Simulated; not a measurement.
# MgTlF: one candidate of a structure search

Aim: relax a trial structure of MgTlF and see where it ends.

Method: DFT PBE, scalar-relativistic, plane waves, PAW.

2 further runs of the same task are left out: 1 that didn't finish, 1 set aside as unsound or not needed.

## Step 1: The system as given

Symmetry: P4/nmm, No. 129, tetragonal system. The conventional cell has a = 4.131 Å, b = 4.131 Å, c = 5.842 Å, α = 90.00°, β = 90.00°, γ = 90.00°. Around Mg (site symmetry -4m2) lie 4 F at 2.53 Å. Tl (site symmetry -4m2) has 4 F at 2.53 Å as nearest neighbours. F (site symmetry 4mm) has 4 Mg at 2.53 Å and 4 Tl at 2.53 Å as nearest neighbours.

Coordinates:

```xyz
6
Lattice="4.1312 0.0000 0.0000 0.0000 4.1312 0.0000 0.0000 0.0000 5.8424" Properties=species:S:1:pos:R:3 pbc="T T T"
Mg    2.0656    2.0656    2.9212
Mg    0.0000    0.0000    2.9212
Tl    0.0000    0.0000    0.0000
Tl    2.0656    2.0656    0.0000
F     2.0656    0.0000    4.3818
F     0.0000    2.0656    1.4606
```

A structure generator made this guess: ordered mixture on the cation sites of antifluorite (P4/nmm, No. 129). Lengths come from tabulated atomic sizes and are only a guess.

## Step 2: Probe: one point on a coarse mesh

input.yaml

```yaml
crystal:
  lattice:
    - [4.13119308, 0.0, 0.0]
    - [0.0, 4.13119308, 0.0]
    - [0.0, 0.0, 5.84238929]
  atoms:
    - { symbol: Mg, position: [0.5, 0.5, 0.5] }
    - { symbol: Mg, position: [0.0, 0.0, 0.5] }
    - { symbol: Tl, position: [0.0, 0.0, 0.0] }
    - { symbol: Tl, position: [0.5, 0.5, 0.0] }
    - { symbol: F, position: [0.5, 0.0, 0.75] }
    - { symbol: F, position: [0.0, 0.5, 0.25] }
basis:
  ecutwfc: 420
kpoints:
  mp_grid: { grid: [4, 4, 4] }
hamiltonian:
  xc: pbe
scf:
  occupations: { method: gaussian, width: 0.1 }
  lower_state_search: "off"
output:
  forces: true
  stress: true
  eigenvalues: true
```

Command:

```
$ dft run input.yaml --threads 1 --pin off --max-ram 2048MiB --backend cpu --events-out ev --progress --plain --runs-dir out
```

Log (excerpt; [...] marks lines left out):

```text
Warning: RAYON_NUM_THREADS=1 ignored (pool sized by the plan → 1); use --threads N
[...]
Pseudopotentials: kind: paw
Pseudopotential: Mg, paw, valence charge 10, recommended cutoff 420 eV (normal), Mg.paw
Pseudopotential: Tl, paw, valence charge 13, recommended cutoff 420 eV (normal), Tl.paw
Pseudopotential: F, paw, valence charge 7, recommended cutoff 420 eV (normal), F.paw
Functional definition: PBE
[...]
Crystal: 6 atoms, lattice volume = 99.711 Å³
Basis set: ecut = 420 eV, 1923 PW (Γ), exchange–correlation on 60×60×80 points (8 copies of the dense FFT grid, shifted against one another)
Bands: 36, of which v1, the nominal top of the filled ones, is band 30 counted from 1 (29 counted from 0)
Symmetry: 16 space group operations
[...]
SCF converged after 8 iterations
Free energy (F): -28349.896341 eV
[...]
E sigma→0 (E₀):  -28349.890321 eV
Entropy (-TS):   -0.012041 eV (-2.007 meV/atom)
Fermi energy:    11.063665 eV
[...]
--- Forces (eV/Å), atoms counted from 1 ---
  atom   1  Mg    -0.00000000     0.00000000     0.00000000
  atom   2  Mg     0.00000000     0.00000000     0.00000000
  atom   3  Tl    -0.00000000     0.00000000    -0.00000000
  atom   4  Tl     0.00000000     0.00000000     0.00000000
  atom   5  F      0.00000000     0.00000000    -2.23218737
  atom   6  F     -0.00000000     0.00000000     2.23218737
[...]
--- Stress (GPa, compression-positive) ---
       23.694761       0.000000       0.000000
        0.000000      23.694761       0.000000
        0.000000       0.000000      21.027955
  P = ⅓ Tr σ = 22.8058 GPa (228.058 kbar)
--- Band table (eV; the first three rows and the last of 18) ---
[...]
```

Wall time 3 s (1 thread of Arm Neoverse V2, shared host); peak memory 0.35 GiB.

Read-out: pressure 22.8 GPa, largest force 2.23 eV/Å, gap on this mesh none (metal). A cheap, loose relaxation comes first.

## Step 3: A loose first relaxation

Changes to input.yaml since step 2:

```diff
@@ -25 +25,6 @@
   eigenvalues: true
+relax:
+  adjacent_minimum: "off"
+  f_tol: 0.04
+  max_steps: 70
+  cell: { stress_tol: 0.4 }
```

Command:

```
$ dft run input.yaml --threads 1 --pin off --max-ram 2048MiB --backend cpu --events-out ev --progress --plain --runs-dir out
```

Log:

```text
Warning: RAYON_NUM_THREADS=1 ignored (pool sized by the plan → 1); use --threads N
Engine: dft, aarch64-unknown-linux-gnu
[... 5 set-up lines as earlier in the session ...]
  parameter kappa = 0.804
  parameter beta = 0.06672455060314922
  exchange = pbe_x(kappa = kappa, mu = beta*pi^2/3)
  correlation = pbe_c(beta = beta)
Crystal: 6 atoms, lattice volume = 99.711 Å³
Basis set: ecut = 420 eV, 1923 PW (Γ), exchange–correlation on 60×60×80 points (8 copies of the dense FFT grid, shifted against one another)
Bands: 36, of which v1, the nominal top of the filled ones, is band 30 counted from 1 (29 counted from 0)
[... 1 set-up line as earlier in the session ...]
Space group: P4/nmm (ITA 129), of the structure as read, at distance tolerance 4.6e-5 Å
k-points: 18 of 64
Non-local potential: Mg, projectors of the file, l = 0: 3, l = 1: 2, l = 2: 1
Non-local potential: Tl, projectors of the file, l = 0: 2, l = 1: 2, l = 2: 2, l = 3: 1
Non-local potential: F, projectors of the file, l = 0: 2, l = 1: 2, l = 2: 1
PAW form: soft (Blöchl's): semilocal exchange-correlation on the pseudo side does not see the compensation charge
PAW one-centre angular grid: Mg, 110 points (default); XC on 64 Gauss nodes
PAW one-centre angular grid: Tl, 590 points (default); XC on 64 Gauss nodes
PAW one-centre angular grid: F, 110 points (default); XC on 64 Gauss nodes
Initial density: superposition of atomic densities (neutral atoms: chi_scale 0, normalization atom), corrected by the library's trained network
Initial wavefunctions: pseudopotential atomic-orbital guess
Functional: x = pbe(κ = 0.804, μ = 0.2195149727645171), c = pbe(β = 0.06672455060314922)
SCF iter   1: F=—  HF=-28349.902836 eV  |F-HF|=—  |Δ(HF+E_count)|=         —  Δρ=5.38e-3  dr2=2.92e-2  ethr=1.77e-3  ⟨swp⟩=6.8  Hψ=2820  notcnv=0
preconditioner: auto → Kerker (q_TF=auto, 2.507 Å⁻¹)  [metal: Δε(μ)=0.039 eV  Ē_g=11.614 eV  σ=0.100 eV  W_gap=0.22  n_scr=28 (ndim 8)  ℏωp=23.5 eV  f_vac=0.000  D(μ)=2.43/eV (n_scr^D=14)]
SCF iter   2: F=—  HF=-28349.897840 eV  |F-HF|=—  |Δ(HF+E_count)|=   5.00e-3  Δρ=2.16e-3  dr2=6.99e-3  ethr=4.87e-5  ⟨swp⟩=2.0  Hψ=985  notcnv=0  defer=2
SCF iter   3: F=—  HF=-28349.897095 eV  |F-HF|=—  |Δ(HF+E_count)|=   7.45e-4  Δρ=1.20e-3  dr2=3.27e-3  ethr=1.17e-5  ⟨swp⟩=1.1  Hψ=633  notcnv=0  defer=2
SCF iter   4: F=—  HF=-28349.896391 eV  |F-HF|=—  |Δ(HF+E_count)|=   7.04e-4  Δρ=2.69e-4  dr2=1.06e-4  ethr=5.45e-6  ⟨swp⟩=2.0  Hψ=713  notcnv=0  defer=2
SCF iter   5: F=—  HF=-28349.896369 eV  |F-HF|=—  |Δ(HF+E_count)|=   2.19e-5  Δρ=1.03e-4  dr2=1.72e-5  ethr=1.77e-7  ⟨swp⟩=2.1  Hψ=1129  notcnv=0  defer=2
SCF iter   6: F=—  HF=-28349.896342 eV  |F-HF|=—  |Δ(HF+E_count)|=   2.75e-5  Δρ=3.31e-5  dr2=1.68e-6  ethr=2.86e-8  ⟨swp⟩=2.0  Hψ=1091  notcnv=0  defer=2
SCF iter   7: F=—  HF=-28349.896341 eV  |F-HF|=—  |Δ(HF+E_count)|=   2.85e-7  Δρ=9.39e-6  dr2=1.26e-7  ethr=2.80e-9  ⟨swp⟩=2.3  Hψ=881  notcnv=0  defer=2
SCF iter   8: F=-28349.896341 eV  HF=-28349.896341 eV  |F-HF|=1.09e-11  |Δ(HF+E_count)|=   1.10e-8  Δρ=2.61e-6  dr2=7.03e-9  ethr=1.67e-10  ⟨swp⟩=6.7  Hψ=2432  notcnv=0
SCF 1 converged in 8 iterations: F = -28349.896341 eV  dr2 = 7.03e-9
relax step   1: F+E_penalty+E_count = -28349.89634128 eV  Δ(F+E_penalty+E_count) = +0.000e0 eV  max|allowed force component| = 2.232e0 eV/Å  Δτ_max = 0.0000 Å  P = +22.806 GPa  Ω = 99.711 Å³  (8 SCF iters, dr2 threshold 1.00e-7 eV, accepted)
Crystal: 6 atoms, lattice volume = 114.339 Å³
Basis set: ecut = 420 eV, 2237 PW (Γ), exchange–correlation on 60×60×80 points (8 copies of the dense FFT grid, shifted against one another)
Initial density: handed on by an earlier stage of this run
Initial wavefunctions: those handed on with the density
SCF iter   1: F=—  HF=-28352.299864 eV  |F-HF|=—  |Δ(HF+E_count)|=         —  Δρ=2.74e-2  dr2=1.93e0  ethr=3.10e-3  ⟨swp⟩=6.3  Hψ=2379  notcnv=0
preconditioner: auto → Kerker (q_TF=auto, 2.450 Å⁻¹)  [metal: Δε(μ)=0.076 eV  Ē_g=11.392 eV  σ=0.100 eV  W_gap=0.41  n_scr=28 (ndim 8)  ℏωp=22.0 eV  f_vac=0.000  D(μ)=4.13/eV (n_scr^D=36)]
SCF iter   2: F=—  HF=-28351.968388 eV  |F-HF|=—  |Δ(HF+E_count)|=   3.31e-1  Δρ=1.56e-2  dr2=8.46e-1  ethr=3.10e-3  ⟨swp⟩=1.9  Hψ=858  notcnv=0  defer=12
SCF iter   3: F=—  HF=-28351.749137 eV  |F-HF|=—  |Δ(HF+E_count)|=   2.19e-1  Δρ=7.36e-3  dr2=7.84e-2  ethr=1.41e-3  ⟨swp⟩=2.1  Hψ=878  notcnv=0  defer=19
SCF iter   4: F=—  HF=-28351.732871 eV  |F-HF|=—  |Δ(HF+E_count)|=   1.63e-2  Δρ=3.53e-3  dr2=1.30e-2  ethr=1.31e-4  ⟨swp⟩=2.0  Hψ=1212  notcnv=0  defer=19
SCF iter   5: F=—  HF=-28351.730518 eV  |F-HF|=—  |Δ(HF+E_count)|=   2.35e-3  Δρ=8.38e-4  dr2=6.83e-4  ethr=2.17e-5  ⟨swp⟩=2.1  Hψ=1064  notcnv=0  defer=17
SCF iter   6: F=—  HF=-28351.730584 eV  |F-HF|=—  |Δ(HF+E_count)|=   6.62e-5  Δρ=2.49e-4  dr2=1.02e-4  ethr=1.14e-6  ⟨swp⟩=2.1  Hψ=811  notcnv=0  defer=17
SCF iter   7: F=—  HF=-28351.731035 eV  |F-HF|=—  |Δ(HF+E_count)|=   4.51e-4  Δρ=8.01e-5  dr2=1.38e-5  ethr=1.70e-7  ⟨swp⟩=2.5  Hψ=1199  notcnv=0  defer=17
SCF iter   8: F=—  HF=-28351.731034 eV  |F-HF|=—  |Δ(HF+E_count)|=   1.53e-6  Δρ=3.08e-5  dr2=1.21e-6  ethr=2.30e-8  ⟨swp⟩=2.9  Hψ=1163  notcnv=0  defer=17
SCF iter   9: F=-28351.731034 eV  HF=-28351.731034 eV  |F-HF|=1.46e-9  |Δ(HF+E_count)|=   1.81e-8  Δρ=6.00e-6  dr2=4.51e-8  ethr=1.00e-9  ⟨swp⟩=7.7  Hψ=2730  notcnv=0
SCF 2 converged in 9 iterations: F = -28351.731034 eV  dr2 = 4.51e-8
relax step   2: F+E_penalty+E_count = -28351.73103368 eV  Δ(F+E_penalty+E_count) = -1.835e0 eV  max|allowed force component| = 1.612e0 eV/Å  Δτ_max = 0.1468 Å  P = +7.227 GPa  Ω = 114.339 Å³  energy of the carried Pulay correction = -2.259e-2 eV  (9 SCF iters, dr2 threshold 6.00e-7 eV, accepted)
Crystal: 6 atoms, lattice volume = 125.133 Å³
Basis set: ecut = 420 eV, 2461 PW (Γ), exchange–correlation on 60×60×80 points (8 copies of the dense FFT grid, shifted against one another)
SCF iter   1: F=—  HF=-28353.342608 eV  |F-HF|=—  |Δ(HF+E_count)|=         —  Δρ=3.66e-2  dr2=2.49e0  ethr=3.10e-3  ⟨swp⟩=5.8  Hψ=2304  notcnv=0
preconditioner: auto → Resta (q_TF=auto, 2.414 Å⁻¹)  ε∞=4.6  [insulator: Δε(μ)=0.231 eV  Ē_g=11.048 eV  σ=0.100 eV  W_gap=0.57  n_scr=28 (ndim 8)  ℏωp=21.0 eV  f_vac=0.000  D(μ)=2.92/eV (n_scr^D=20)  ε∞_Penn≈4.6]
SCF iter   2: F=—  HF=-28352.711865 eV  |F-HF|=—  |Δ(HF+E_count)|=   6.31e-1  Δρ=1.52e-2  dr2=5.09e-1  ethr=3.10e-3  ⟨swp⟩=2.1  Hψ=1000  notcnv=0  defer=20
preconditioner: auto → Kerker (q_TF=auto, 2.414 Å⁻¹)  [metal: Δε(μ)=0.036 eV  Ē_g=10.881 eV  σ=0.100 eV  W_gap=0.20  n_scr=28 (ndim 8)  ℏωp=21.0 eV  f_vac=0.000  D(μ)=4.65/eV (n_scr^D=36)]
SCF iter   3: F=—  HF=-28352.568356 eV  |F-HF|=—  |Δ(HF+E_count)|=   1.44e-1  Δρ=3.07e-3  dr2=1.16e-2  ethr=8.48e-4  ⟨swp⟩=2.3  Hψ=909  notcnv=0  defer=24
SCF iter   4: F=—  HF=-28352.566103 eV  |F-HF|=—  |Δ(HF+E_count)|=   2.25e-3  Δρ=8.43e-4  dr2=1.80e-3  ethr=1.94e-5  ⟨swp⟩=1.9  Hψ=836  notcnv=0  defer=19
SCF iter   5: F=—  HF=-28352.565666 eV  |F-HF|=—  |Δ(HF+E_count)|=   4.38e-4  Δρ=2.85e-4  dr2=1.40e-4  ethr=3.00e-6  ⟨swp⟩=2.6  Hψ=1119  notcnv=0  defer=19
SCF iter   6: F=—  HF=-28352.565991 eV  |F-HF|=—  |Δ(HF+E_count)|=   3.26e-4  Δρ=1.02e-4  dr2=2.49e-5  ethr=2.34e-7  ⟨swp⟩=2.7  Hψ=985  notcnv=0  defer=19
SCF iter   7: F=—  HF=-28352.565990 eV  |F-HF|=—  |Δ(HF+E_count)|=   1.40e-6  Δρ=3.37e-5  dr2=2.45e-6  ethr=4.16e-8  ⟨swp⟩=2.7  Hψ=1096  notcnv=0  defer=19
SCF iter   8: F=-28352.565990 eV  HF=-28352.565990 eV  |F-HF|=1.13e-7  |Δ(HF+E_count)|=   1.38e-8  Δρ=1.48e-5  dr2=3.24e-7  ethr=1.00e-9  ⟨swp⟩=8.2  Hψ=2814  notcnv=0
SCF 3 converged in 8 iterations: F = -28352.565990 eV  dr2 = 3.24e-7
relax step   3: F+E_penalty+E_count = -28352.56598991 eV  Δ(F+E_penalty+E_count) = -8.350e-1 eV  max|allowed force component| = 1.469e0 eV/Å  Δτ_max = 0.1950 Å  P = -0.272 GPa  Ω = 125.133 Å³  energy of the carried Pulay correction = -3.739e-2 eV  (8 SCF iters, dr2 threshold 6.00e-7 eV, accepted)
[... from here on, the SCF cycles and remarks between the steps are left out ...]
relax step   4: F+E_penalty+E_count = -28353.17141146 eV  Δ(F+E_penalty+E_count) = -6.054e-1 eV  max|allowed force component| = 1.465e0 eV/Å  Δτ_max = 0.1950 Å  P = -2.114 GPa  Ω = 126.841 Å³  energy of the carried Pulay correction = -3.960e-2 eV  (7 SCF iters, dr2 threshold 6.00e-7 eV, accepted)
relax step   5: F+E_penalty+E_count = -28353.77605571 eV  Δ(F+E_penalty+E_count) = -6.046e-1 eV  max|allowed force component| = 1.309e0 eV/Å  Δτ_max = 0.1925 Å  P = -1.997 GPa  Ω = 125.085 Å³  energy of the carried Pulay correction = -3.733e-2 eV  (7 SCF iters, dr2 threshold 6.00e-7 eV, accepted)
relax step   6: F+E_penalty+E_count = -28354.31710069 eV  Δ(F+E_penalty+E_count) = -5.410e-1 eV  max|allowed force component| = 1.107e0 eV/Å  Δτ_max = 0.1947 Å  P = -1.609 GPa  Ω = 122.653 Å³  energy of the carried Pulay correction = -3.412e-2 eV  (7 SCF iters, dr2 threshold 6.00e-7 eV, accepted)
relax step   7: F+E_penalty+E_count = -28354.72072152 eV  Δ(F+E_penalty+E_count) = -4.036e-1 eV  max|allowed force component| = 7.376e-1 eV/Å  Δτ_max = 0.1950 Å  P = -0.702 GPa  Ω = 120.073 Å³  energy of the carried Pulay correction = -3.063e-2 eV  (9 SCF iters, dr2 threshold 6.00e-7 eV, accepted)
relax step   8: F+E_penalty+E_count = -28354.95950475 eV  Δ(F+E_penalty+E_count) = -2.388e-1 eV  max|allowed force component| = 3.380e-1 eV/Å  Δτ_max = 0.2000 Å  P = -0.878 GPa  Ω = 119.188 Å³  energy of the carried Pulay correction = -2.942e-2 eV  (8 SCF iters, dr2 threshold 6.00e-7 eV, accepted)
relax step   9: F+E_penalty+E_count = -28355.01855728 eV  Δ(F+E_penalty+E_count) = -5.905e-2 eV  max|allowed force component| = 6.888e-3 eV/Å  Δτ_max = 0.1445 Å  P = -0.074 GPa  Ω = 117.366 Å³  energy of the carried Pulay correction = -2.689e-2 eV  (8 SCF iters, dr2 threshold 6.00e-7 eV, accepted)
relax step  10: F+E_penalty+E_count = -28355.08958056 eV  Δ(F+E_penalty+E_count) = -7.102e-2 eV  max|allowed force component| = 6.942e-3 eV/Å  Δτ_max = 0.0000 Å  P = +0.883 GPa  Ω = 117.366 Å³  stress off target by 1.01e0 GPa  SCF on the basis re-selected at this cell (its energy is not comparable with the rows above)  (7 SCF iters)
relax step  11: F+E_penalty+E_count = -28355.09287804 eV  Δ(F+E_penalty+E_count) = -3.297e-3 eV  max|allowed force component| = 2.466e-6 eV/Å  Δτ_max = 0.0029 Å  P = +0.173 GPa  Ω = 119.103 Å³  energy of the carried Pulay correction = -2.535e-3 eV  (6 SCF iters, dr2 threshold 6.00e-7 eV, accepted)
iter 1 solved again at ethr=1.99e-8 eV; its pass at ethr=3.10e-3 eV (dr2=1.19e-5 eV) is discarded
SCF iter   1: F=—  HF=-28355.094547 eV  |F-HF|=—  |Δ(HF+E_count)|=         —  Δρ=9.68e-5  dr2=1.89e-6  ethr=1.99e-8  ⟨swp⟩=3.2  Hψ=4563  notcnv=0
preconditioner: auto → Kerker (q_TF=auto, 2.434 Å⁻¹)  [metal: Δε(μ)=0.014 eV  Ē_g=11.956 eV  σ=0.100 eV  W_gap=0.08  n_scr=28 (ndim 8)  ℏωp=21.5 eV  f_vac=0.000  D(μ)=7.61/eV (n_scr^D=90)]
SCF iter   2: F=—  HF=-28355.095595 eV  |F-HF|=—  |Δ(HF+E_count)|=   1.05e-3  Δρ=5.23e-5  dr2=5.76e-7  ethr=3.14e-9  ⟨swp⟩=2.0  Hψ=1192  notcnv=0
SCF iter   3: F=—  HF=-28355.095599 eV  |F-HF|=—  |Δ(HF+E_count)|=   4.18e-6  Δρ=2.09e-5  dr2=3.73e-7  ethr=9.61e-10  ⟨swp⟩=2.0  Hψ=1183  notcnv=0
SCF iter   4: F=—  HF=-28355.095599 eV  |F-HF|=—  |Δ(HF+E_count)|=   3.08e-8  Δρ=6.01e-6  dr2=4.56e-8  ethr=6.22e-10  ⟨swp⟩=2.2  Hψ=930  notcnv=0
SCF iter   5: F=—  HF=-28355.095599 eV  |F-HF|=—  |Δ(HF+E_count)|=   1.32e-8  Δρ=2.08e-6  dr2=6.58e-9  ethr=7.60e-11  ⟨swp⟩=2.2  Hψ=908  notcnv=0
SCF iter   6: F=-28355.095599 eV  HF=-28355.095599 eV  |F-HF|=2.69e-10  |Δ(HF+E_count)|=   3.54e-9  Δρ=8.27e-7  dr2=5.52e-10  ethr=6.40e-12  ⟨swp⟩=4.3  Hψ=2266  notcnv=0
SCF 12 converged in 6 iterations: F = -28355.095599 eV  dr2 = 5.52e-10
relax step  12: F+E_penalty+E_count = -28355.09559945 eV  Δ(F+E_penalty+E_count) = -2.721e-3 eV  max|allowed force component| = 3.548e-5 eV/Å  Δτ_max = 0.0000 Å  P = +0.182 GPa  Ω = 119.103 Å³  stress off target by 2.71e-1 GPa  SCF on the basis re-selected at this cell (its energy is not comparable with the rows above)  (6 SCF iters)
basis re-selected at this cell: Δ(F+E_penalty+E_count) = -2.721e-3 eV, ΔP = +0.010 GPa vs the last step (what re-selecting the basis moved, of the pressure what is left beyond the Pulay correction that the steps carried, after the strain that the cell walked since its last selection, with what the two solves' SCF thresholds leave and, on support functions, any second-order correction that the steps lacked; it is no measure of the basis error at this ecutwfc). This SCF's stress stands 2.71e-1 GPa from its target on what of the cell is left free (relax.cell.stress_tol is 4.00e-1 GPa) and its largest allowed force component is 3.55e-5 eV/Å (relax.f_tol is 4.00e-2 eV/Å): within both
SCF converged after 6 iterations
Free energy (F): -28355.095599 eV
Harris-Foulkes:  -28355.095599 eV  (|F-HF|=2.69e-10)
Internal energy: -28355.057552 eV  (E = F + TS)
E sigma→0 (E₀):  -28355.076576 eV
Entropy (-TS):   -0.038047 eV (-6.341 meV/atom)
Fermi energy:    8.288671 eV
--- Per-component energies (eV) ---
  E_band       = -793.564746
  E_kinetic    = 1233.950474
  E_local      = -6411.921510  (includes V_loc(G=0)·N_el)
  E_nonlocal   = 970.789444
  E_hartree    = 2357.919297
  E_xc         = -678.655134
  E_vxc        = -563.452255  (∫ρ·V_xc dr)
  E_paw        = -21316.763686  (= ΣΔE_a)
  E_vpaw       = -738.772644  (= ΣTr[D̂ρ^β])
  E_aug_tail   = 0.004142  (compensation charges beyond the density's cutoff)
  E_ewald      = -4510.380580
  E_smearing   = -0.038047  (= −TS)
  E_closure    = 0.000000  (closes the sum)
  Σ components = -28355.095599   (vs F -28355.095599, Δ=0.00e0)
--- Forces (eV/Å), atoms counted from 1 ---
  atom   1  Mg     0.00000000     0.00000000     0.00000000
  atom   2  Mg    -0.00000000    -0.00000000    -0.00000000
  atom   3  Tl    -0.00000000     0.00000000     0.00000000
  atom   4  Tl     0.00000000    -0.00000000    -0.00000000
  atom   5  F      0.00000000    -0.00000000     0.00003548
  atom   6  F     -0.00000000     0.00000000    -0.00003548
  max |Σ_I F_I| component: 6.78e-21 eV/Å
--- Stress (GPa, compression-positive) ---
        0.137843      -0.000000      -0.000000
       -0.000000       0.137843       0.000000
        0.000000       0.000000       0.270816
  P = ⅓ Tr σ = 0.1822 GPa (1.822 kbar)
--- Band table (eV; the first three rows and the last of 18) ---
  k-point 0: bands = ["-69.2405", "-69.2377", "-36.0142", "-36.0142", "-35.9944", "-35.9944", "-35.9768", "-35.9731", "-17.6212", "-17.3716", "-3.7920", "-3.4927", "-3.4912", "-3.2075", "-3.2075", "-2.9013", "-2.8288", "-2.8288", "-2.6371", "-2.2940", "-0.3640", "-0.1061", "-0.1061", "0.9654", "1.0211", "1.0211", "1.6990", "5.9549", "6.9548", "7.7827", "8.9536", "8.9536", "11.0922", "12.7605", "14.1993", "14.4566"]
  k-point 1: bands = ["-69.2405", "-69.2377", "-36.0142", "-36.0142", "-35.9944", "-35.9944", "-35.9768", "-35.9731", "-17.6210", "-17.3716", "-3.7919", "-3.4925", "-3.4911", "-3.2107", "-3.2107", "-2.8968", "-2.8292", "-2.8292", "-2.6371", "-2.2940", "-0.5247", "-0.0953", "-0.0953", "1.0226", "1.0226", "1.3367", "1.7014", "5.5940", "6.0343", "8.8880", "8.8880", "9.5978", "10.1185", "14.2034", "14.2034", "14.3693"]
  k-point 2: bands = ["-69.2405", "-69.2377", "-36.0142", "-36.0142", "-35.9944", "-35.9944", "-35.9769", "-35.9731", "-17.6209", "-17.3716", "-3.7918", "-3.4938", "-3.4895", "-3.2140", "-3.2140", "-2.8924", "-2.8295", "-2.8295", "-2.6370", "-2.2940", "-0.6453", "-0.0845", "-0.0845", "1.0242", "1.0242", "1.7045", "1.7297", "4.8214", "6.1247", "8.8244", "8.8244", "9.5470", "11.7222", "12.5965", "14.0718", "14.0718"]
  k-point 17: bands = ["-69.2391", "-69.2391", "-36.0198", "-36.0198", "-35.9916", "-35.9916", "-35.9749", "-35.9749", "-17.4526", "-17.4526", "-3.5544", "-3.5544", "-3.2849", "-3.2849", "-2.9685", "-2.9685", "-2.8124", "-2.8124", "-2.7889", "-2.7889", "-0.6163", "-0.6163", "1.0644", "1.0644", "1.3829", "1.3829", "3.0083", "3.0083", "6.5417", "6.5417", "8.3027", "8.3027", "10.8056", "10.8056", "13.6046", "13.6046"]
--- Relaxed structure (10 steps of the walk, 10 accepted, 2 SCFs on fresh bases) ---
  F+E_penalty+E_count = -28355.09559945 eV   max|allowed force component| = 3.548e-5 eV/Å   (the final SCF, on the basis selected at the relaxed cell)
  cell:  # Å, volume = 119.1030 Å³
    - [4.404507442044908, 4.697025817888746e-33, 1.0341771863326964e-33]
    - [5.898091780453905e-33, 4.404507442044908, -1.1152755366676475e-33]
    - [2.069177296007794e-33, -1.5772377917582263e-33, 6.139431051438336]
  atoms:
    - { symbol: Mg, position: [0.5, 0.5, 0.5] }
    - { symbol: Mg, position: [2.3905998059896984e-33, -4.831887790333806e-35, 0.5] }
    - { symbol: Tl, position: [-2.6799686726807033e-33, 2.6162608512988365e-35, 7.917872362920692e-19] }
    - { symbol: Tl, position: [0.5, 0.5, 7.917872362920696e-19] }
    - { symbol: F, position: [0.5, 4.200585867978638e-35, 0.4999975938047732] }
    - { symbol: F, position: [4.433394948177599e-34, 0.5, 0.5000024061952268] }
```

It took 43 s on 1 thread of Arm Neoverse V2, shared host; peak memory 0.38 GiB.

Step by step:

```
step  energy from step 1 (eV/cell)  largest force component (eV/Å)  pressure (GPa)  volume (Å³)
   1                        0.0000                          2.2322           22.81        99.71
   2                       -1.8347                          1.6118            7.23       114.34
   3                       -2.6696                          1.4689           -0.27       125.13
   4                       -3.2751                          1.4648           -2.11       126.84
   5                       -3.8797                          1.3086           -2.00       125.09
   6                       -4.4208                          1.1072           -1.61       122.65
   7                       -4.8244                          0.7376           -0.70       120.07
   8                       -5.0632                          0.3380           -0.88       119.19
   9                       -5.1222                          0.0069           -0.07       117.37
  10                       -5.1932                          0.0069            0.88       117.37
  11                       -5.1965                          0.0000            0.17       119.10
  12                       -5.1993                          0.0000            0.18       119.10
```

Step 1 is the start. Steps 10, 12 each repeat the geometry before them on a plane-wave basis chosen anew, so the energy can jump there without any move.

|  | before | after | change |
| --- | --- | --- | --- |
| a (Å) | 4.131 | 4.405 | +6.6 % |
| b (Å) | 4.131 | 4.405 | +6.6 % |
| c (Å) | 5.842 | 6.139 | +5.1 % |
| volume (Å³/atom) | 16.62 | 19.85 | +19.4 % |
| shortest distance (Å) | 2.530 | 2.202 | -12.9 % |
| space group (0.01 Å) | P4/nmm | P4/mmm | changed |

(Part 1 of 4 ends here.)
